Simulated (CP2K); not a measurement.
# C3H4ClGe (SMILES C#[C][Ge]([CH3])[Cl]): PM6

Aim: the energy change on altering one bond length of C3H4ClGe at PM6, from 2 runs. 

The results are computed with CP2K 2026.2.

2 further runs of the same task are left out: 2 set aside as unsound or not needed.

## 1. Starting point

C3H4ClGe has 9 atoms, charge 0, and is taken as a doublet. As SMILES, `C#[C][Ge]([CH3])[Cl]`. Geometry: a rough force-field guess.

Bond lengths: C1–C2 1.201 Å, C2–Ge3 1.908 Å, Ge3–C4 1.942 Å, Ge3–Cl5 2.190 Å, C1–H6 1.083 Å, C4–H7 1.131 Å, C4–H8 1.074 Å, C4–H9 1.188 Å. Some angles: C1–C2–Ge3 177.6°, C2–Ge3–C4 107.2°, C2–Ge3–Cl5 108.6°, C4–Ge3–Cl5 107.4°, C2–C1–H6 172.8°, Ge3–C4–H7 108.1°, Ge3–C4–H8 113.0°, Ge3–C4–H9 107.7°, H7–C4–H8 111.3°, H7–C4–H9 106.2°.

## 2. The energy at PM6

The input, gas.inp:

```
&GLOBAL
  PROJECT_NAME gas
  RUN_TYPE ENERGY
  PRINT_LEVEL MEDIUM
&END GLOBAL

&FORCE_EVAL
  METHOD QUICKSTEP
  &DFT
    MULTIPLICITY 2
    UNRESTRICTED_KOHN_SHAM T
    &QS
      METHOD PM6
      EPS_DEFAULT 1.0E-10
      &SE
        &COULOMB
          CUTOFF [angstrom] 50
          RC_RANGE [angstrom] 0
        &END COULOMB
        &EXCHANGE
          CUTOFF [angstrom] 50
          RC_RANGE [angstrom] 0
        &END EXCHANGE
      &END SE
    &END QS
    &POISSON
      PERIODIC NONE
      POISSON_SOLVER ANALYTIC
    &END POISSON
    &SCF
      SCF_GUESS ATOMIC
      EPS_SCF 1.0E-06
      MAX_SCF 80
      ADDED_MOS 2
      &DIAGONALIZATION
        ALGORITHM STANDARD
      &END DIAGONALIZATION
      &MIXING
        METHOD DIRECT_P_MIXING
        ALPHA 0.4
      &END MIXING
    &END SCF
    &PRINT
      &MOMENTS
        PERIODIC F
        REFERENCE COM
        MAX_MOMENT 1
      &END MOMENTS
      &MO ON
        ENERGIES T
        OCCUPATION_NUMBERS T
        NDIGITS 6
        &EACH
          QS_SCF 0
        &END EACH
        ADD_LAST NUMERIC
      &END MO
      &HIRSHFELD OFF
      &END HIRSHFELD
    &END PRINT
  &END DFT
  &SUBSYS
    &CELL
      ABC 18.3 21.6 19.8
      PERIODIC NONE
    &END CELL
    &COORD
      UNIT bohr
      C      1.3781773     4.5289176     1.2636599
      C      0.4147949     2.8500849     0.0793685
      Ge    -0.9972085     0.0937304    -1.7672719
      C     -0.9424064    -2.8342112     0.4438967
      Cl     1.4673723    -0.7407726    -4.9856644
      H      2.0460065     6.1877192     2.2578448
      H     -1.8215070    -4.4739266    -0.6067911
      H      0.9218084    -3.2943596     1.1024662
      H     -2.2994187    -2.4048655     2.1799881
    &END COORD
    &TOPOLOGY
      &CENTER_COORDINATES
      &END CENTER_COORDINATES
    &END TOPOLOGY
  &END SUBSYS
&END FORCE_EVAL
```

On the command line:

```bash
$ OMP_NUM_THREADS=1 cp2k.psmp gas.inp > gas.out
```

What it wrote:

```text
CP2K| version string:                                       CP2K version 2026.2
[...]
 GLOBAL| Method name                                                        CP2K
[...]
 GLOBAL| Run type                                                         ENERGY
[...]
                             - Atoms:                                          9
[...]
                             - Spherical basis functions:                     29
[...]
 Number of electrons:                                                         14
[...]
     1 P_Mix/Diag. 0.40E+00    0.0     0.37674115       -21.9815001777 -2.20E+01
[...]
    21 DIIS/Diag.  0.12E-06    0.0     0.00000016       -27.7458939658 -1.94E-12
  *** SCF run converged in    21 steps ***
  Core-core repulsion energy [eV]:                           1496.38195370801054
  Core Hamiltonian energy [eV]:                             -1201.89732763655275
  Two-electron integral energy [eV]:                        -2098.97759443383529
  Electronic energy [eV]:                                   -2251.38612485347039
  Total energy [eV]:                                         -755.00417114545985
  Atomic reference energy [eV]:                               756.58165838353068
  Heat of formation [kcal/mol]:                                36.37772278994058
[...]
 SE_DIPOLE| Moment [Debye]          1.55057145       0.06061827      -2.54875498
 SE_DIPOLE| Derivative [a.u.]       0.00000000       0.00000000       0.00000000
 ENERGY| Total FORCE_EVAL ( QS ) energy [hartree]            -27.745893965754689
[...]
```

Wall time 0.86 s (1 thread of Intel Xeon 6975P-C (Granite Rapids), shared host); peak memory 0.18 GiB.

## 3. The distorted shape, same level

The input, mol.inp:

```
&GLOBAL
 PROJECT_NAME mol
 RUN_TYPE ENERGY
 PRINT_LEVEL MEDIUM
&END

&FORCE_EVAL
 METHOD Quickstep
 &DFT
  MULTIPLICITY 2
  SPIN_POLARIZED T
  &QS
   METHOD PM6
   EPS_DEFAULT 1.0E-10
   &SE
    &COULOMB
     CUTOFF [angstrom] 50
     RC_RANGE [angstrom] 0
    &END
    &EXCHANGE
     CUTOFF [angstrom] 50
     RC_RANGE [angstrom] 0
    &END
   &END
  &END
  &POISSON
   PERIODIC NONE
   POISSON_SOLVER ANALYTIC
  &END
  &SCF
   SCF_GUESS ATOMIC
   EPS_SCF 1.0E-06
   MAX_SCF 80
   ADDED_MOS 2
   &DIAGONALIZATION
    ALGORITHM STANDARD
   &END
   &MIXING
    METHOD DIRECT_P_MIXING
    ALPHA 0.4
   &END
  &END
  &PRINT
   &MOMENTS
    PERIODIC F
    REFERENCE COM
    MAX_MOMENT 1
   &END
   &MO ON
    ENERGIES T
    OCCUPATION_NUMBERS T
    NDIGITS 6
    &EACH
     QS_SCF 0
    &END
    ADD_LAST NUMERIC
   &END
   &HIRSHFELD OFF
   &END
  &END
 &END
 &SUBSYS
  &CELL
   ABC 18.3 21.7 19.9
   PERIODIC NONE
  &END
  &COORD
   UNIT bohr
   C      1.3113660     4.3629657     1.1641979
   C      0.3479836     2.6841330    -0.0200935
   Ge    -1.0640197    -0.0722216    -1.8667338
   C     -1.0092177    -3.0001632     0.3444347
   Cl     1.4005611    -0.9067246    -5.0851264
   H      2.0460065     6.1877192     2.2578448
   H     -1.8883183    -4.6398786    -0.7062530
   H      0.8549971    -3.4603115     1.0030043
   H     -2.3662300    -2.5708174     2.0805261
  &END
  &TOPOLOGY
   &CENTER_COORDINATES
   &END
  &END
 &END
&END
```

On the command line:

```bash
$ OMP_NUM_THREADS=1 cp2k.psmp mol.inp > mol.out
```

What it wrote:

```text
CP2K| version string:                                       CP2K version 2026.2
[...]
 GLOBAL| Method name                                                        CP2K
[...]
 GLOBAL| Run type                                                         ENERGY
[...]
                             - Atoms:                                          9
[...]
                             - Spherical basis functions:                     29
[...]
 Number of electrons:                                                         14
[...]
     1 P_Mix/Diag. 0.40E+00    0.0     0.37672545       -22.0306057708 -2.20E+01
[...]
    21 DIIS/Diag.  0.12E-06    0.0     0.00000015       -27.7362012494 -1.98E-12
  *** SCF run converged in    21 steps ***
  Core-core repulsion energy [eV]:                           1491.26189873751991
  Core Hamiltonian energy [eV]:                             -1201.22610415999657
  Two-electron integral energy [eV]:                        -2089.55242699295195
  Electronic energy [eV]:                                   -2246.00231765647231
  Total energy [eV]:                                         -754.74041891895240
  Atomic reference energy [eV]:                               756.58165838353068
  Heat of formation [kcal/mol]:                                42.45999410698380
[...]
 SE_DIPOLE| Moment [Debye]          1.46380128      -0.16165709      -2.68920139
 SE_DIPOLE| Derivative [a.u.]       0.00000000       0.00000000       0.00000000
 ENERGY| Total FORCE_EVAL ( QS ) energy [hartree]            -27.736201249357102
[...]
```

Wall time 0.92 s (1 thread of Intel Xeon 6975P-C (Granite Rapids), shared host); peak memory 0.19 GiB.

## 4. What came out

Level: PM6.

| quantity | value |
| --- | --- |
| first shape: total energy | -27.74589 Eh |
| first shape: dipole moment | 2.98 D |
| first shape: HOMO energy (highest over α and β) | -8.19 eV |
| first shape: LUMO energy (lowest over α and β) | -2.12 eV |
| first shape: heat of formation | 36.4 kcal/mol |
| distorted shape: total energy | -27.73620 Eh |
| distorted shape: dipole moment | 3.07 D |
| distorted shape: HOMO energy (highest over α and β) | -8.15 eV |
| distorted shape: LUMO energy (lowest over α and β) | -2.08 eV |
| distorted shape: heat of formation | 42.5 kcal/mol |
| energy change with the C1–H6 bond stretched from 1.083 to 1.191 Å | 0.264 eV |

In words: With the C1–H6 bond stretched from 1.083 to 1.191 Å the energy rises by 0.26 eV (25.4 kJ/mol). The first shape isn't relaxed at this level, so the change isn't measured from a minimum.
